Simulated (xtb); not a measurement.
# GFN2-xTB run of CH9Ge2NO (SMILES C[NH][GeH2][O][GeH3])

Aim: a geometry optimisation of CH9Ge2NO. 

Program for the calculation: xtb 6.7.1.

2 further runs of the same task are left out: 2 set aside as unsound or not needed.

### Step 1. Starting point

CH9Ge2NO has 14 atoms, charge 0, and is taken as a singlet. SMILES: `C[NH][GeH2][O][GeH3]`. All atoms were displaced at random from a relaxed shape. The run starts from this shape.

Bond lengths: C1–N2 1.429 Å, N2–Ge3 1.768 Å, Ge3–O4 1.557 Å, O4–Ge5 1.721 Å, C1–H6 0.991 Å, C1–H7 1.150 Å, C1–H8 1.170 Å, N2–H9 1.028 Å, Ge3–H10 1.544 Å, Ge3–H11 1.591 Å, Ge5–H12 1.519 Å, Ge5–H13 1.581 Å, Ge5–H14 1.490 Å. Some angles: C1–N2–Ge3 127.5°, N2–Ge3–O4 121.3°, Ge3–O4–Ge5 150.0°, C1–N2–H9 104.5°, Ge3–N2–H9 109.5°, N2–C1–H6 116.0°, N2–C1–H7 101.8°, N2–C1–H8 107.9°, N2–Ge3–H10 108.6°, N2–Ge3–H11 102.3°.

### Step 2. A geometry optimisation at GFN2-xTB

Contents of input.inp:

```
$opt
   hessian=swart
$end
```

Contents of input.xyz:

```xyz
14
CH9Ge2NO
C     -1.52046    -0.80067     1.42186
N     -0.09212    -0.82409     1.42156
Ge     0.98278    -0.90570     0.01974
O      0.81290     0.06292    -1.18728
Ge     0.61683     1.65812    -1.80285
H     -1.95570    -0.87300     2.30881
H     -1.76859    -1.55365     0.58872
H     -1.86427     0.21576     0.95601
H      0.17808    -0.03085     2.01615
H      2.44303    -0.91383     0.52017
H      0.60824    -2.31716    -0.61286
H      1.95608     2.36948    -1.89814
H     -0.07435     2.56169    -0.70456
H     -0.13532     1.64204    -3.08947
```

Command:

```bash
$ xtb input.xyz --gfn 2 -o normal -c 0 -I input.inp | tee xtb.out
```

Output:

```text
* xtb version 6.7.1
[...]
          :  # basis functions                  41          :
[...]
          :  # electrons                        32          :
[...]
          :  Hamiltonian                  GFN2-xTB          :
[...]
          :  net charge                          0          :
          :  unpaired electrons                  0          :
[...]
   *** convergence criteria satisfied after 12 iterations ***
[...]
   *** GEOMETRY OPTIMIZATION CONVERGED AFTER 21 ITERATIONS ***
[...]
   *** convergence criteria satisfied after 3 iterations ***
[...]
         ::                     SUMMARY                     ::
         :::::::::::::::::::::::::::::::::::::::::::::::::::::
         :: total energy             -17.602355274031 Eh    ::
         :: gradient norm              0.000663596712 Eh/a0 ::
         :: HOMO-LUMO gap              6.165095561355 eV    ::
         ::.................................................::
         :: SCC energy               -17.729444800436 Eh    ::
         :: -> isotropic ES            0.026169418611 Eh    ::
         :: -> anisotropic ES         -0.000767745158 Eh    ::
         :: -> anisotropic XC          0.006997223522 Eh    ::
         :: -> dispersion             -0.008719582957 Eh    ::
         :: repulsion energy           0.127089526405 Eh    ::
         :: add. restraining           0.000000000000 Eh    ::
         :: total charge              -0.000000000000 e     ::
         :::::::::::::::::::::::::::::::::::::::::::::::::::::
[...]
        16        2.0000           -0.3755477             -10.2192 (HOMO)
        17                         -0.1489846              -4.0541 (LUMO)
[...]
     #   Z          covCN         q      C6AA      α(0)
     1   6 C        3.721    -0.020    21.053     6.553
     2   7 N        2.601    -0.288    27.452     7.781
     3  32 Ge       3.584     0.274   166.952    23.240
     4   8 O        1.561    -0.414    21.178     6.209
     5  32 Ge       3.646     0.225   167.454    23.247
     6   1 H        0.924     0.040     2.454     2.450
     7   1 H        0.925     0.050     2.320     2.382
     8   1 H        0.924     0.028     2.612     2.527
     9   1 H        0.861     0.159     1.339     1.812
    10   1 H        0.937    -0.007     3.188     2.792
    11   1 H        0.939     0.006     2.951     2.686
    12   1 H        0.938    -0.017     3.362     2.867
    13   1 H        0.936    -0.026     3.539     2.941
    14   1 H        0.939    -0.010     3.228     2.809
[...]
molecular dipole:
                 x           y           z       tot (Debye)
 q only:       -0.116       0.122       0.482
   full:       -0.161       0.365       0.487       1.601
molecular quadrupole (traceless):
[...]
          | TOTAL ENERGY              -17.602355274031 Eh   |
          | GRADIENT NORM               0.000663596712 Eh/α |
          | HOMO-LUMO GAP               6.165095561355 eV   |
           -------------------------------------------------
[...]
```

Standard error:

```text
normal termination of xtb
```

It also wrote xtbopt.xyz:

```text
14
 energy: -17.602355274031 gnorm: 0.000663596712 xtb: 6.7.1
C           -1.50322886604355       -0.72297934216695        1.31900914218713
N           -0.05768169677038       -0.78070989206726        1.47118420550781
Ge           1.01873963310340       -1.03908048855905        0.04488292384413
O            0.72806468219637        0.09116628656813       -1.27886698220243
Ge           0.60062454111659        1.74716634486806       -1.76598836942938
H           -1.98518369837935       -0.88294522009156        2.28531840698379
H           -1.80973599962270       -1.51936121553841        0.64094921070665
H           -1.85316392466160        0.23050202020630        0.90457480938100
H            0.25719810011337       -0.09431730264449        2.14503483940994
H            2.43914373246351       -0.90033200863820        0.51284773898696
H            0.67077881985666       -2.33928534117096       -0.60904172199007
H            1.98671601309829        2.31122442759163       -1.88977341302181
H           -0.19128452932892        2.52040793795380       -0.74346706384537
H           -0.11385680714170        1.66960379368897       -3.07880372651834
```

It took 0.49 s on 1 thread of Intel Xeon at 2.50GHz (Skylake/Cascade Lake), shared host.

Steps, from the record of the run:

```tsv
step	energy from the first frame kept (eV)
0	0.0000
1	-0.7498
2	-1.0794
3	-1.1504
4	-1.1717
5	-1.1780
6	-1.1798
7	-1.1811
8	-1.1820
9	-1.1826
10	-1.1829
11	-1.1832
12	-1.1833
13	-1.1836
14	-1.1837
15	-1.1839
16	-1.1840
17	-1.1842
18	-1.1844
19	-1.1845
20	-1.1846
```

After the run. Bond lengths: C1–N2 1.455 Å, N2–Ge3 1.805 Å, Ge3–O4 1.765 Å, O4–Ge5 1.731 Å, C1–H6 1.092 Å, C1–H7 1.090 Å, C1–H8 1.097 Å, N2–H9 1.012 Å, Ge3–H10 1.502 Å, Ge3–H11 1.496 Å, Ge5–H12 1.502 Å, Ge5–H13 1.507 Å, Ge5–H14 1.497 Å. Some angles: C1–N2–Ge3 121.0°, N2–Ge3–O4 113.7°, Ge3–O4–Ge5 146.7°, C1–N2–H9 110.6°, Ge3–N2–H9 115.9°, N2–C1–H6 109.9°, N2–C1–H7 108.4°, N2–C1–H8 113.0°, N2–Ge3–H10 107.7°, N2–Ge3–H11 109.3°.

### Step 3. Results

At GFN2-xTB:

```
                      quantity          value
       total energy at the end   -17.60236 Eh
                 dipole moment         1.60 D
                   HOMO energy      -10.22 eV
                   LUMO energy       -4.05 eV
                 HOMO–LUMO gap        6.17 eV
             dispersion energy  -22.89 kJ/mol
mean polarisability (D4 model)     90.3 bohr³
```

What this shows: At the final geometry: Bond lengths: C1–N2 1.455 Å, N2–Ge3 1.805 Å, Ge3–O4 1.765 Å, O4–Ge5 1.731 Å, C1–H6 1.092 Å, C1–H7 1.090 Å, C1–H8 1.097 Å, N2–H9 1.012 Å, Ge3–H10 1.502 Å, Ge3–H11 1.496 Å, Ge5–H12 1.502 Å, Ge5–H13 1.507 Å, Ge5–H14 1.497 Å. Some angles: C1–N2–Ge3 121.0°, N2–Ge3–O4 113.7°, Ge3–O4–Ge5 146.7°, C1–N2–H9 110.6°, Ge3–N2–H9 115.9°, N2–C1–H6 109.9°, N2–C1–H7 108.4°, N2–C1–H8 113.0°, N2–Ge3–H10 107.7°, N2–Ge3–H11 109.3°. The optimisation took 21 steps and changed the energy by -1.185 eV. Mulliken charges run from -0.41 on O4 to +0.27 on Ge3.
